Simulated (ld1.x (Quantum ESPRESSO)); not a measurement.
**Pseudopotential generation for P: ultrasoft, PBE**

Task: generate the file, and judge it by its errors in other configurations, its logarithmic derivatives, its ghosts and its cutoff.

Method: ld1.x (Quantum ESPRESSO) 7.5, PBE, scalar-relativistic.

## Step 1: The design

The settings as typed:

- element: phosphorus (P, Z = 15)
- type: ultrasoft
- frozen core: [Ne]
- valence charge: 5
- reference configuration: 3s2 3p3
- partial waves: 3s (bound): rcut 1.30, rcutus 1.35 bohr; 3s channel at 1.1 Ry: rcut 1.30, rcutus 1.35 bohr; 3p (bound): rcut 1.60, rcutus 1.90 bohr; 3p channel at 2.5 Ry: rcut 1.60, rcutus 1.90 bohr; 3d channel at 0.25 Ry: rcut 1.65, rcutus 2.10 bohr; 3d channel at 1.1 Ry: rcut 1.65, rcutus 2.10 bohr
- local potential: all-electron potential smoothed inside 1.00 bohr (lloc = -1)
- core correction: a·sin(br)/r model core inside 1.15 bohr
- augmentation charge: PSQ, radius 1.10 bohr

The nodes and maxima of the atom's own shells, from an earlier all-electron run, set the scale for the radii.

All-electron outer shells of the reference configuration (PBE, scalar-relativistic, ld1.x):

```tsv
shell	level (eV)	outermost node (bohr)	outermost maximum (bohr)
2s	-173.99	0.14	0.42
2p	-124.49	–	0.36
3s	-13.97	0.65	1.58
3p	-5.51	0.64	1.83
```

## Step 2: Generating the potential

File P.in:

```
 &input
   title='P', zed=15., rel=1, dft='PBE', iswitch=3,
   config='[Ne] 3s2 3p3 3d-2',
   nld=3, rlderiv=2.30, eminld=-3.0, emaxld=5.0, deld=0.02
 /
 &inputp
   pseudotype=3, tm=.true., lloc=-1, rcloc=1.00,
   nlcc=.true., rcore=1.15,
   which_augfun='PSQ', rmatch_augfun=1.10,
   file_pseudopw='P.UPF', file_wfcaegen='ae.wfc', file_wfcncgen='nc.wfc', file_beta='beta', file_chi='chi', file_wfcusgen='us.wfc'
 /
6
3S  1  0   2.00   0.00  1.30  1.35  0.0
3S  1  0   0.00   1.10  1.30  1.35  0.0
3P  2  1   3.00   0.00  1.60  1.90  0.0
3P  2  1   0.00   2.50  1.60  1.90  0.0
3D  3  2  -2.00   0.25  1.65  2.10  0.0
3D  3  2  -2.00   1.10  1.65  2.10  0.0
 &test
   configts(1)='3s2 3p3'
 /
```

The run is started by

```console
$ ld1.x < P.in > P.out
```

The output, P.out (without the banner and most projector matrices):

```text
     Program LD1 v.7.5
     --------------------------- All-electron run ----------------------------

     P
     scalar relativistic calculation

     atomic number is 15.00
     dft =PBE   lsd =0 sic =0 latt =0  beta=0.20 tr2=1.0E-14
     Exchange-correlation= PBE
                           (   1   4   3   4   0   0   0)
     mesh =1147 r(mesh) = 101.18493 a.u. xmin = -7.00 dx = 0.01250
     1 Ry =  13.60569312 eV, c = 137.03599908

     n l     nl                  e(Ry)          e(Ha)          e(eV)
     1 0     1S 1( 2.00)      -153.1838       -76.5919     -2084.1715
     2 0     2S 1( 2.00)       -12.7881        -6.3941      -173.9915
     2 1     2P 1( 6.00)        -9.1501        -4.5751      -124.4937
     3 0     3S 1( 2.00)        -1.0267        -0.5134       -13.9693
     3 1     3P 1( 3.00)        -0.4047        -0.2024        -5.5068

     final scf error:  5.1E-15 reached in  24 iterations

     Etot =    -683.805637 Ry,    -341.902819 Ha,   -9303.649656 eV

     Ekin =     685.944791 Ry,     342.972395 Ha,    9332.754320 eV
     Encl =   -1630.856241 Ry,    -815.428120 Ha,  -22188.929539 eV
     Eh   =     307.091979 Ry,     153.545990 Ha,    4178.199232 eV
     Exc  =     -45.986166 Ry,     -22.993083 Ha,    -625.673668 eV

     normalization and overlap integrals

     s(1S/1S) =  1.000000  <r> =   0.1036  <r2> =    0.0144  r(max) =   0.0675
     s(2S/2S) =  1.000000  <r> =   0.5197  <r2> =    0.3221  r(max) =   0.4187
     s(2P/2P) =  1.000000  <r> =   0.4853  <r2> =    0.2957  r(max) =   0.3559
     s(3S/3S) =  1.000000  <r> =   1.8959  <r2> =    4.1855  r(max) =   1.5753
     s(3P/3P) =  1.000000  <r> =   2.3728  <r2> =    6.7870  r(max) =   1.8302

     ------------------------ End of All-electron run ------------------------

     --------------------- Generating US pseudopotential ---------------------

      Generating local potential from pseudized AE potential:
      Matching radius rcloc =   1.0000

      Local pseudo, rcloc= 0.992 Estimated cut-off energy=    24.75 Ry

      Computing core charge for nlcc:

       r > 1.15 : true rho core
       r < 1.15 : rho core = a sin(br)/r    a=   1.67  b=   2.39

      Integrated core pseudo-charge :   0.99
      Wfc-us  3S rcutus= 1.339  Estimated cut-off energy=    23.36 Ry
      Wfc-us  3S rcutus= 1.339  Estimated cut-off energy=    26.23 Ry
      Wfc-us  3P rcutus= 1.900  Estimated cut-off energy=    20.84 Ry
      Wfc-us  3P rcutus= 1.900  Estimated cut-off energy=    31.48 Ry
      Wfc-us  3D rcutus= 2.100  Estimated cut-off energy=    24.37 Ry
      Wfc-us  3D rcutus= 2.100  Estimated cut-off energy=    26.05 Ry

     Q pseudized with Bessel functions
     Expected ecutrho=     305.2737 due to l1=  2   l2=  2

     ------------------- End of pseudopotential generation -------------------

     [... the all-electron block is printed once more ...]


     Computing logarithmic derivative in   2.30647
     Computing logarithmic derivative in   2.30647
     Computing the partial wave expansion
     R is outside the sphere for l=    0 j= 0.00
     R is outside the sphere for l=    0 j= 0.00
     R is outside the sphere for l=    1 j= 0.00
     R is outside the sphere for l=    1 j= 0.00
     R is outside the sphere for l=    2 j= 0.00
     R is outside the sphere for l=    2 j= 0.00

     ---------------------- Testing the pseudopotential ----------------------

     P
     scalar relativistic calculation

     atomic number is 15.00   valence charge is  5.00
     dft =PBE   lsd =0 sic =0 latt =0  beta=0.20 tr2=1.0E-14
     mesh =1147 r(mesh) = 101.18493 xmin = -7.00 dx = 0.01250

     n l     nl             e AE (Ry)        e PS (Ry)    De AE-PS (Ry)
     1 0     3S   1( 2.00)       -1.02672       -1.02673        0.00001
     2 1     3P   1( 3.00)       -0.40475       -0.40475        0.00000

     eps = 5.9E-15  iter =  3

     Etot =    -683.805637 Ry,    -341.902819 Ha,   -9303.649656 eV
     Etotps =   -13.774719 Ry,      -6.887359 Ha,    -187.414597 eV

     Ekin =       4.946015 Ry,       2.473007 Ha,      67.293956 eV
     Encl =     -28.862118 Ry,     -14.431059 Ha,    -392.689120 eV
     Ehrt =      10.427105 Ry,       5.213552 Ha,     141.867989 eV
     Ecxc =      -4.127083 Ry,      -2.063541 Ha,     -56.151824 eV
     (Ecc =      -0.892022 Ry,      -0.446011 Ha,     -12.136583 eV)
     Epseu=       3.841363 Ry,       1.920681 Ha,      52.264403 eV

     ---------------------- End of pseudopotential test ----------------------
```

Run time: 1.2 s. Hardware: 1 thread of Neoverse-V1, shared host. (Generation and the later configuration tests together.)

Partial waves on a coarse radial grid (AE all-electron, PS pseudo):

| r (bohr) | 3p AE | 3p PS | 3s AE | 3s PS |
| --- | --- | --- | --- | --- |
| 0.105 | -0.1391 | 0.0082 | 0.1040 | 0.0147 |
| 0.210 | -0.2698 | 0.0324 | -0.2113 | 0.0346 |
| 0.315 | -0.2935 | 0.0711 | -0.3659 | 0.0643 |
| 0.420 | -0.2358 | 0.1218 | -0.3442 | 0.1071 |
| 0.525 | -0.1332 | 0.1815 | -0.2163 | 0.1643 |
| 0.630 | -0.0123 | 0.2470 | -0.0423 | 0.2354 |
| 0.735 | 0.1103 | 0.3146 | 0.1392 | 0.3177 |
| 0.840 | 0.2253 | 0.3812 | 0.3067 | 0.4070 |
| 0.945 | 0.3280 | 0.4439 | 0.4502 | 0.4978 |
| 1.050 | 0.4164 | 0.5005 | 0.5663 | 0.5840 |
| 1.155 | 0.4906 | 0.5495 | 0.6557 | 0.6600 |
| 1.260 | 0.5512 | 0.5903 | 0.7204 | 0.7207 |
| 1.365 | 0.5985 | 0.6226 | 0.7628 | 0.7628 |
| 1.470 | 0.6337 | 0.6470 | 0.7860 | 0.7860 |
| 1.575 | 0.6581 | 0.6643 | 0.7931 | 0.7931 |
| 1.680 | 0.6730 | 0.6750 | 0.7871 | 0.7871 |
| 1.785 | 0.6797 | 0.6800 | 0.7708 | 0.7708 |
| 1.890 | 0.6796 | 0.6796 | 0.7467 | 0.7467 |
| 1.995 | 0.6739 | 0.6739 | 0.7168 | 0.7168 |
| 2.100 | 0.6635 | 0.6635 | 0.6831 | 0.6831 |
| 2.205 | 0.6495 | 0.6495 | 0.6467 | 0.6467 |
| 2.310 | 0.6325 | 0.6325 | 0.6090 | 0.6090 |
| 2.415 | 0.6134 | 0.6134 | 0.5708 | 0.5708 |
| 2.520 | 0.5927 | 0.5927 | 0.5329 | 0.5329 |
| 2.625 | 0.5709 | 0.5709 | 0.4957 | 0.4957 |
| 2.730 | 0.5483 | 0.5483 | 0.4598 | 0.4598 |

## Step 3: Transferability test

File P.test.in:

```
 &input
   title='P', zed=15., rel=1, dft='PBE', iswitch=2,
   config='[Ne] 3s2 3p3 3d-2'
 /
 &test
   file_pseudo='P.UPF', nconf=8,
   configts(1)='3s2 3p3',
   configts(2)='3s2 3p2',
   configts(3)='3s2 3p1',
   configts(4)='3s2 3p0',
   configts(5)='3s0 3p5',
   configts(6)='3s1 3p4',
   configts(7)='3s2 3p3.3',
   configts(8)='3s1 3p0'
 /
```

The run is started by

```console
$ ld1.x < P.test.in > P.test.out
```

P.test.out, the pseudopotential blocks:

```text
     ---------------------- Testing the pseudopotential ----------------------

     P
     scalar relativistic calculation

     atomic number is 15.00   valence charge is  5.00
     dft =PBE   lsd =0 sic =0 latt =0  beta=0.20 tr2=1.0E-14
     mesh =1147 r(mesh) = 101.18493 xmin = -7.00 dx = 0.01250

     n l     nl             e AE (Ry)        e PS (Ry)    De AE-PS (Ry)
     1 0     3S   1( 2.00)       -1.02672       -1.02673        0.00001
     2 1     3P   1( 3.00)       -0.40475       -0.40475        0.00000

     eps = 5.9E-15  iter =  3

     Etot =    -683.805637 Ry,    -341.902819 Ha,   -9303.649656 eV
     Etotps =   -13.774719 Ry,      -6.887359 Ha,    -187.414597 eV

     Ekin =       4.946015 Ry,       2.473007 Ha,      67.293956 eV
     Encl =     -28.862118 Ry,     -14.431059 Ha,    -392.689120 eV
     Ehrt =      10.427105 Ry,       5.213552 Ha,     141.867989 eV
     Ecxc =      -4.127083 Ry,      -2.063541 Ha,     -56.151824 eV
     (Ecc =      -0.892022 Ry,      -0.446011 Ha,     -12.136583 eV)
     Epseu=       3.841363 Ry,       1.920681 Ha,      52.264403 eV

     ---------------------- End of pseudopotential test ----------------------

     ---------------------- Testing the pseudopotential ----------------------

     P
     scalar relativistic calculation

     atomic number is 15.00   valence charge is  5.00
     dft =PBE   lsd =0 sic =0 latt =0  beta=0.20 tr2=1.0E-14
     mesh =1147 r(mesh) = 101.18493 xmin = -7.00 dx = 0.01250

     n l     nl             e AE (Ry)        e PS (Ry)    De AE-PS (Ry)
     1 0     3S   1( 2.00)       -1.71157       -1.71163        0.00006
     2 1     3P   1( 2.00)       -1.04479       -1.04468       -0.00011

     eps = 4.7E-16  iter =  7

     Etot =    -683.090526 Ry,    -341.545263 Ha,   -9293.920070 eV
     Etotps =   -13.059605 Ry,      -6.529803 Ha,    -177.684985 eV
     dEtot_ae =       0.715111 Ry
     dEtot_ps =       0.715113 Ry,   Delta E=      -0.000002 Ry

     Ekin =       4.352913 Ry,       2.176457 Ha,      59.224401 eV
     Encl =     -24.924311 Ry,     -12.462156 Ha,    -339.112533 eV
     Ehrt =       7.306467 Ry,       3.653234 Ha,      99.409549 eV
     Ecxc =      -3.586319 Ry,      -1.793160 Ha,     -48.794357 eV
     (Ecc =      -0.892022 Ry,      -0.446011 Ha,     -12.136583 eV)
     Epseu=       3.791645 Ry,       1.895822 Ha,      51.587955 eV

     ---------------------- End of pseudopotential test ----------------------

     ---------------------- Testing the pseudopotential ----------------------

     P
     scalar relativistic calculation

     atomic number is 15.00   valence charge is  5.00
     dft =PBE   lsd =0 sic =0 latt =0  beta=0.20 tr2=1.0E-14
     mesh =1147 r(mesh) = 101.18493 xmin = -7.00 dx = 0.01250

     n l     nl             e AE (Ry)        e PS (Ry)    De AE-PS (Ry)
     1 0     3S   1( 2.00)       -2.49572       -2.49574        0.00001
     2 1     3P   1( 1.00)       -1.78418       -1.78371       -0.00047

     eps = 1.5E-16  iter =  9

     Etot =    -681.683247 Ry,    -340.841624 Ha,   -9274.773072 eV
     Etotps =   -11.652509 Ry,      -5.826255 Ha,    -158.540463 eV
     dEtot_ae =       2.122390 Ry
     dEtot_ps =       2.122210 Ry,   Delta E=       0.000180 Ry

     Ekin =       3.335204 Ry,       1.667602 Ha,      45.377756 eV
     Encl =     -20.098573 Ry,     -10.049286 Ha,    -273.455015 eV
     Ehrt =       4.454637 Ry,       2.227318 Ha,      60.608423 eV
     Ecxc =      -2.955883 Ry,      -1.477942 Ha,     -40.216839 eV
     (Ecc =      -0.892022 Ry,      -0.446011 Ha,     -12.136583 eV)
     Epseu=       3.612106 Ry,       1.806053 Ha,      49.145212 eV

     ---------------------- End of pseudopotential test ----------------------

     ---------------------- Testing the pseudopotential ----------------------

     P
     scalar relativistic calculation

     atomic number is 15.00   valence charge is  5.00
     dft =PBE   lsd =0 sic =0 latt =0  beta=0.20 tr2=1.0E-14
     mesh =1147 r(mesh) = 101.18493 xmin = -7.00 dx = 0.01250

     n l     nl             e AE (Ry)        e PS (Ry)    De AE-PS (Ry)
     1 0     3S   1( 2.00)       -3.35247       -3.35163       -0.00084
     2 1     3P   1( 0.00)       -2.59815       -2.59650       -0.00164

     eps = 2.5E-15  iter =  6

     Etot =    -679.497469 Ry,    -339.748735 Ha,   -9245.034047 eV
     Etotps =    -9.467557 Ry,      -4.733779 Ha,    -128.812678 eV
     dEtot_ae =       4.308168 Ry
     dEtot_ps =       4.307162 Ry,   Delta E=       0.001006 Ry

     Ekin =       1.863962 Ry,       0.931981 Ha,      25.360489 eV
     Encl =     -14.474616 Ry,      -7.237308 Ha,    -196.937184 eV
     Ehrt =       2.152506 Ry,       1.076253 Ha,      29.286330 eV
     Ecxc =      -2.280455 Ry,      -1.140228 Ha,     -31.027172 eV
     (Ecc =      -0.892022 Ry,      -0.446011 Ha,     -12.136583 eV)
     Epseu=       3.271047 Ry,       1.635523 Ha,      44.504859 eV

     ---------------------- End of pseudopotential test ----------------------

     ---------------------- Testing the pseudopotential ----------------------

     P
     scalar relativistic calculation

     atomic number is 15.00   valence charge is  5.00
     dft =PBE   lsd =0 sic =0 latt =0  beta=0.20 tr2=1.0E-14
     mesh =1147 r(mesh) = 101.18493 xmin = -7.00 dx = 0.01250

     n l     nl             e AE (Ry)        e PS (Ry)    De AE-PS (Ry)
     1 0     3S   1( 0.00)       -1.12597       -1.12537       -0.00061
     2 1     3P   1( 5.00)       -0.48451       -0.48457        0.00006

     eps = 6.5E-15  iter =  9

     Etot =    -682.541430 Ry,    -341.270715 Ha,   -9286.449244 eV
     Etotps =   -12.510993 Ry,      -6.255497 Ha,    -170.220734 eV
     dEtot_ae =       1.264207 Ry
     dEtot_ps =       1.263726 Ry,   Delta E=       0.000481 Ry

     Ekin =       6.351167 Ry,       3.175583 Ha,      86.412029 eV
     Encl =     -27.508942 Ry,     -13.754471 Ha,    -374.278225 eV
     Ehrt =       9.974297 Ry,       4.987148 Ha,     135.707218 eV
     Ecxc =      -3.969489 Ry,      -1.984745 Ha,     -54.007653 eV
     (Ecc =      -0.892022 Ry,      -0.446011 Ha,     -12.136583 eV)
     Epseu=       2.641975 Ry,       1.320987 Ha,      35.945896 eV

     ---------------------- End of pseudopotential test ----------------------

     ---------------------- Testing the pseudopotential ----------------------

     P
     scalar relativistic calculation

     atomic number is 15.00   valence charge is  5.00
     dft =PBE   lsd =0 sic =0 latt =0  beta=0.20 tr2=1.0E-14
     mesh =1147 r(mesh) = 101.18493 xmin = -7.00 dx = 0.01250

     n l     nl             e AE (Ry)        e PS (Ry)    De AE-PS (Ry)
     1 0     3S   1( 1.00)       -1.07856       -1.07841       -0.00015
     2 1     3P   1( 4.00)       -0.44625       -0.44632        0.00006

     eps = 1.5E-15  iter =  9

     Etot =    -683.178392 Ry,    -341.589196 Ha,   -9295.115554 eV
     Etotps =   -13.147546 Ry,      -6.573773 Ha,    -178.881475 eV
     dEtot_ae =       0.627245 Ry
     dEtot_ps =       0.627173 Ry,   Delta E=       0.000072 Ry

     Ekin =       5.624656 Ry,       2.812328 Ha,      76.527349 eV
     Encl =     -28.168953 Ry,     -14.084476 Ha,    -383.258123 eV
     Ehrt =      10.185674 Ry,       5.092837 Ha,     138.583151 eV
     Ecxc =      -4.043086 Ry,      -2.021543 Ha,     -55.008990 eV
     (Ecc =      -0.892022 Ry,      -0.446011 Ha,     -12.136583 eV)
     Epseu=       3.254163 Ry,       1.627081 Ha,      44.275138 eV

     ---------------------- End of pseudopotential test ----------------------

     ---------------------- Testing the pseudopotential ----------------------

     P
     scalar relativistic calculation

     atomic number is 15.00   valence charge is  5.00
     dft =PBE   lsd =0 sic =0 latt =0  beta=0.20 tr2=1.0E-14
     mesh =1147 r(mesh) = 101.18493 xmin = -7.00 dx = 0.01250

     n l     nl             e AE (Ry)        e PS (Ry)    De AE-PS (Ry)
     1 0     3S   1( 2.00)       -0.84720       -0.84719       -0.00001
     2 1     3P   1( 3.30)       -0.23793       -0.23794        0.00001

     eps = 1.0E-14  iter =  7

     Etot =    -683.901688 Ry,    -341.950844 Ha,   -9304.956491 eV
     Etotps =   -13.870775 Ry,      -6.935387 Ha,    -188.721507 eV
     dEtot_ae =      -0.096051 Ry
     dEtot_ps =      -0.096056 Ry,   Delta E=       0.000006 Ry

     Ekin =       5.043865 Ry,       2.521933 Ha,      68.625286 eV
     Encl =     -29.841894 Ry,     -14.920947 Ha,    -406.019658 eV
     Ehrt =      11.352275 Ry,       5.676138 Ha,     154.455573 eV
     Ecxc =      -4.262718 Ry,      -2.131359 Ha,     -57.997227 eV
     (Ecc =      -0.892022 Ry,      -0.446011 Ha,     -12.136583 eV)
     Epseu=       3.837696 Ry,       1.918848 Ha,      52.214519 eV

     ---------------------- End of pseudopotential test ----------------------

     ---------------------- Testing the pseudopotential ----------------------

     P
     scalar relativistic calculation

     atomic number is 15.00   valence charge is  5.00
     dft =PBE   lsd =0 sic =0 latt =0  beta=0.20 tr2=1.0E-14
     mesh =1147 r(mesh) = 101.18493 xmin = -7.00 dx = 0.01250

     n l     nl             e AE (Ry)        e PS (Ry)    De AE-PS (Ry)
     1 0     3S   1( 1.00)       -4.29705       -4.28700       -0.01005  !
     2 1     3P   1( 0.00)       -3.50109       -3.49289       -0.00819  !

     eps = 6.0E-15  iter =  6

     Etot =    -675.675139 Ry,    -337.837569 Ha,   -9193.028591 eV
     Etotps =    -5.649147 Ry,      -2.824573 Ha,     -76.860558 eV
     dEtot_ae =       8.130498 Ry
     dEtot_ps =       8.125572 Ry,   Delta E=       0.004926 Ry

     Ekin =       1.014543 Ry,       0.507272 Ha,      13.803564 eV
     Encl =      -7.538896 Ry,      -3.769448 Ha,    -102.571907 eV
     Ehrt =       0.560841 Ry,       0.280421 Ha,       7.630634 eV
     Ecxc =      -1.539976 Ry,      -0.769988 Ha,     -20.952437 eV
     (Ecc =      -0.892022 Ry,      -0.446011 Ha,     -12.136583 eV)
     Epseu=       1.854341 Ry,       0.927170 Ha,      25.229589 eV

     ---------------------- End of pseudopotential test ----------------------
```

Excitation and ionisation energies from 3s2 3p3, with the error of the potential.

```csv
valence configuration,charge,ΔE all-electron (eV),error AE − PS (meV)
3s2 3p2,+1,9.730,0.0
3s2 3p1,+2,28.877,+2.4
3s2 3p0,+3,58.616,+14
3s0 3p5,0,17.200,+6.5
3s1 3p4,0,8.534,+1.0
3s2 3p3.3,-0.3,-1.307,+0.1
3s1 3p0,+4,110.621,+67
```

## Step 4: Scattering by logarithmic derivatives

Taken from the files of the generation run. The phase is arctan(r·u′/u) with u = r·R, unwrapped, with energies in Ry. A pole is an energy at which the radial function vanishes at the test radius. The pseudo phase is shifted by a multiple of π to meet the all-electron one at the reference energy. Levels narrower than the energy grid can be missing from the poles. The last column is the largest difference on the grid between −1 and +1 Ry.

| channel | radius (bohr) | reference (Ry) | poles AE | poles PS | window around the reference with phases within 0.05 rad (Ry) | largest difference near zero (rad) |
| --- | --- | --- | --- | --- | --- | --- |
| s | 2.31 | -1.03 | 0.17 | 0.17 | the whole range | 0.000 |
| p | 2.31 | -0.40 | 1.17 | 1.17 | the whole range | 0.000 |
| d | 2.31 | 0.25 | 2.35 | 2.32, 3.26 | below 2.8 | 0.000 |

Phases (rad) along the scan:

| E (Ry) | p AE | p PS | d AE | d PS |
| --- | --- | --- | --- | --- |
| -3.00 | 1.271 | 1.271 | 1.325 | 1.325 |
| -2.52 | 1.228 | 1.228 | 1.304 | 1.304 |
| -2.04 | 1.162 | 1.161 | 1.277 | 1.276 |
| -1.56 | 1.042 | 1.042 | 1.239 | 1.239 |
| -1.08 | 0.765 | 0.765 | 1.183 | 1.183 |
| -0.60 | -0.064 | -0.064 | 1.091 | 1.091 |
| -0.12 | -1.026 | -1.026 | 0.907 | 0.907 |
| 0.36 | -1.365 | -1.365 | 0.424 | 0.424 |
| 0.84 | -1.509 | -1.509 | -0.628 | -0.628 |
| 1.32 | -1.594 | -1.594 | -1.219 | -1.219 |
| 1.80 | -1.657 | -1.657 | -1.440 | -1.441 |
| 2.28 | -1.714 | -1.714 | -1.557 | -1.563 |
| 2.76 | -1.777 | -1.777 | -1.639 | -1.683 |
| 3.24 | -1.856 | -1.856 | -1.712 | -4.701 |
| 3.72 | -1.977 | -1.979 | -1.796 | -4.832 |
| 4.20 | -2.208 | -2.215 | -1.918 | -4.905 |
| 4.68 | -2.758 | -2.787 | -2.154 | -4.986 |

## Step 5: Cutoff and ghost test in a Bessel basis

This step uses the generator's waves and projectors in a separate script. Basis: spherical Bessel functions vanishing at 20 bohr, q² up to the cutoff; potential fixed at the reference.

All-electron valence levels (Ry): 3s -1.0267, 3p -0.4047. The lowest levels of each channel (Ry) by cutoff; the last column sums, over occupied levels, occupation times the distance from the level at 400 Ry. A positive value at high cutoff is not a bound level.

| cutoff (Ry) | s #1 | s #2 | p #1 | d #1 | f #1 | Σ f·Δε (mRy) |
| --- | --- | --- | --- | --- | --- | --- |
| 8 | -1.0088 | -0.0276 | -0.3903 | 0.0640 | 0.1143 | 79.2 |
| 10 | -1.0160 | -0.0278 | -0.3982 | 0.0639 | 0.1143 | 41.3 |
| 15 | -1.0242 | -0.0281 | -0.4039 | 0.0638 | 0.1143 | 7.6 |
| 18 | -1.0258 | -0.0281 | -0.4044 | 0.0636 | 0.1143 | 2.8 |
| 25 | -1.2812 | -1.0261 | -0.4047 | 0.0636 | 0.1143 | 1.5 |
| 30 | -2.4288 | -1.0262 | -0.4047 | 0.0636 | 0.1143 | 1.3 |
| 35 | -3.1439 | -1.0264 | -0.4047 | 0.0636 | 0.1143 | 0.9 |
| 40 | -3.5553 | -1.0266 | -0.4047 | 0.0636 | 0.1143 | 0.4 |
| 45 | -3.7171 | -1.0267 | -0.4048 | 0.0636 | 0.1143 | 0.2 |
| 400 | -3.9689 | -1.0268 | -0.4048 | 0.0636 | 0.1143 | 0.0 |

The sum stays within 10 mRy from 15 Ry and within 1 mRy from 35 Ry. The sum leaves out empty levels, which can need more. Ghost test: ghost state, bound below the all-electron valence or empty levels of the same l: s at -54.0 eV.

## Step 6: Summary of results

| quantity | value |
| --- | --- |
| cutoffs for 10 and 1 mRy, occupied levels | 15 Ry and 35 Ry |
| bound ghosts | s at -54.00 eV |
| largest test error (AE − PS) | +67 meV, for 3s1 3p0 |
| largest phase difference near zero energy, channels read | 0.000 rad |
| lowest eigenvalue of the overlap (Bessel basis) | 0.557 (s) |
| density cutoff estimated by the generator | 305 Ry |

In words: A bound ghost (s) makes it unfit for use: electrons can fall into a state that the atom doesn't have. By total energies transferability is fair: the largest error is 67 meV on 110.6 eV, for 3s1 3p0. That test lies far up in energy; among those under 40 eV, nearer to bonding, the largest error is 6.5 meV. By its cutoff, 15 Ry for the looser tolerance, it is soft on the atom at that tolerance. Near zero energy the phases of the channels with partial waves agree within 0.001 rad. All of this concerns the isolated atom, not yet a solid.
